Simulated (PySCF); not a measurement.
# Ac⁶⁴⁺: dipole response in even-tempered 17s13p7d4f3g

How polarisable is Ac⁶⁴⁺ at the levels listed below?

Method: unrestricted determinants in a Gaussian basis, no spin-orbit coupling in the energies. Code: PySCF 2.14.0.

## Step 1: The system

- Element: actinium (Z = 89)
- Basis: an uncontracted even-tempered set (17 s from 18 bohr⁻², ratio 2.5; 13 p from 24 bohr⁻², ratio 2.5; 7 d from 24 bohr⁻², ratio 2.5; 4 f from 94 bohr⁻², ratio 2.7; 3 g from 140 bohr⁻², ratio 2.7)
- Hamiltonian: the spin-free X2C one-electron Hamiltonian (Gaussian nucleus)
- State 1: Ac⁶⁴⁺: [Ar] 3d7, high-spin 4F determinant
- Methods: UHF, PBE0

Outer shells as boxes (Hund's rule):

Ac64+ [Ar] 3d7
```
[Ar] core
3d [↑↓][↑↓][↑ ][↑ ][↑ ]
```

The runs were made by one driver on top of PySCF. The scripts below sum up each run's settings (the driver also hands on starting orbitals that pick excited configurations, and frozen orbitals as a list rather than a count), and the logs come from the driver's own runs. The driver starts from symmetry-adapted Hartree-Fock orbitals, holds the occupation by maximum overlap and uses a logarithmic radial grid for functionals, so a plain start would take other cycles.

The integrals over 146 functions and the set-up took 1.4 s of CPU time.

## Step 2: Ac⁶⁴⁺, method by method

UHF:

Contents of input.py:

```python
from pyscf import gto, scf, dft, mp, cc
mol = gto.M(atom="Ac 0 0 0", charge=64, spin=3, symmetry="D2h",
            basis=gto.etbs([(0, 17, 18, 2.5), (1, 13, 24, 2.5), (2, 7, 24, 2.5), (3, 4, 94, 2.7), (4, 3, 140, 2.7)]),
            nucmod="G")
mf = scf.UHF(mol).sfx2c1e()
mf.irrep_nelec = {'Ag': (5, 4), 'B1g': (1, 1), 'B2g': (1, 0), 'B3g': (1, 0), 'B1u': (2, 2), 'B2u': (2, 2), 'B3u': (2, 2)}
mf.kernel()
```

Standard output:

```text
damping factor = 0
level_shift factor = 0
DIIS = <class 'pyscf.scf.diis.CDIIS'>
diis_start_cycle = 1
diis_space = 10
diis_damp = 0
SCF conv_tol = 1e-09
SCF conv_tol_grad = None
number electrons alpha = 14  beta = 11
cycle= 1 E= -21736.0727504149  delta_E= -0.0111  |g|= 0.0517  |ddm|= 0.00695
cycle= 2 E= -21736.0727591167  delta_E= -8.7e-06  |g|= 0.00155  |ddm|= 0.000223
cycle= 3 E= -21736.072759125  delta_E= -8.31e-09  |g|= 7.38e-06  |ddm|= 7.44e-06
cycle= 4 E= -21736.072759125  delta_E= 3.64e-11  |g|= 2.82e-07  |ddm|= 5.48e-08
converged SCF energy = -21736.072759125  <S^2> = 3.7500947  2S+1 = 4.0000473
```

It used 78 s of CPU time after the integrals (shared host).

Orbital energies by shell (radii are means over both spins):

```csv
shell,electrons,mean orbital energy (eV),spread (eV),rms radius (bohr)
1s α,1,-111831.2,0,0.0161
1s β,1,-111830.5,0,0.0161
2s α,1,-24329.9,0,0.0647
2s β,1,-24297.8,0,0.0647
2p α,3,-21259.7,0,0.0605
2p β,3,-21225.1,0,0.0605
3s α,1,-9038.6,0,0.160
3s β,1,-8997.0,0,0.160
3p α,3,-8148.7,0,0.163
3p β,3,-8099.2,0,0.163
3d α,5,-7355.2,9.804,0.147
3d β,2,-7327.9,0,0.147
```

⟨S²⟩ = 3.750, ⟨L²⟩ = 12.00.

The driver then solved the coupled dipole response at imaginary frequencies: mean α = 0.0008745 bohr³, C₆ = 4.684e-05 au for a like pair.

Spin-orbit coupling is strong in this species (close to jj coupling), so the high-spin LS determinant is a model state, not a physical level.

PBE0:

input.py, as changed from the run before:

```diff
@@ -4,3 +4,3 @@
             nucmod="G")
-mf = scf.UHF(mol).sfx2c1e()
+mf = dft.UKS(mol, xc="PBE0").sfx2c1e()
 mf.irrep_nelec = {'Ag': (5, 4), 'B1g': (1, 1), 'B2g': (1, 0), 'B3g': (1, 0), 'B1u': (2, 2), 'B2u': (2, 2), 'B3u': (2, 2)}
```

Standard output:

```text
damping factor = 0
level_shift factor = 0
DIIS = <class 'pyscf.scf.diis.CDIIS'>
diis_start_cycle = 1
diis_space = 10
diis_damp = 0
SCF conv_tol = 1e-09
SCF conv_tol_grad = None
number electrons alpha = 14  beta = 11
XC functionals = PBE0
    C. Adamo and V. Barone.,  J. Chem. Phys. 110, 6158 (1999)
    M. Ernzerhof and G. E. Scuseria.,  J. Chem. Phys. 110, 5029 (1999)
cycle= 1 E= -21738.813103863  delta_E= -0.0166  |g|= 0.0269  |ddm|= 0.0176
cycle= 2 E= -21738.8131046979  delta_E= -8.35e-07  |g|= 0.000385  |ddm|= 0.000125
cycle= 3 E= -21738.8131046983  delta_E= -3.67e-10  |g|= 2.46e-05  |ddm|= 3.7e-06
converged SCF energy = -21738.8131046983  <S^2> = 3.7500352  2S+1 = 4.0000176
```

CPU time 86 s on a shared host, the integrals not counted.

The driver then solved the coupled dipole response at imaginary frequencies: mean α = 0.0008761 bohr³, C₆ = 4.686e-05 au for a like pair.

Radial density 4πr²ρ of Ac⁶⁴⁺ at UHF, without picture-change correction:

```csv
r (bohr),density,spin density
0.000333,8.47,0.000
0.000560,16.0,0.000
0.000942,29.1,-0.001
0.00158,50.5,-0.001
0.00267,81.4,-0.002
0.00448,116,-0.003
0.00754,134,-0.002
0.0127,120,0.014
0.0213,112,0.201
0.0359,157,1.797
0.0604,137,9.639
0.102,112,23.022
0.171,89.0,14.501
0.287,6.31,0.977
0.483,0.0188,0.003
```

## Step 3: The response side by side

Ac⁶⁴⁺, in atomic units:

```csv
method,mean α,C₆ (like pair),S(−4)
UHF,0.0008745,4.684e-05,5.117e-07
PBE0,0.0008761,4.686e-05,5.224e-07
```

α(iu) at PBE0:

```csv
u (hartree),α(iu) (bohr³)
0,0.0008761
8.00,0.0008449
16.0,0.0007723
32.0,0.0006250
48.0,0.0005290
64.0,0.0004669
80.0,0.0004210
120,0.0003360
160,0.0002716
240,0.0001818
400,9.242e-05
```

## Step 4: Outcome

```
  quantity                                      value
α of Ac⁶⁴⁺  0.0008745 (UHF) to 0.0008761 (PBE0) bohr³
```

**Reading.** A single London oscillator with the computed α and C₆ of Ac⁶⁴⁺ at UHF would have ω = 4 C₆ / (3 α²) = 81.7 hartree. The basis is finite, and no extrapolation was made.
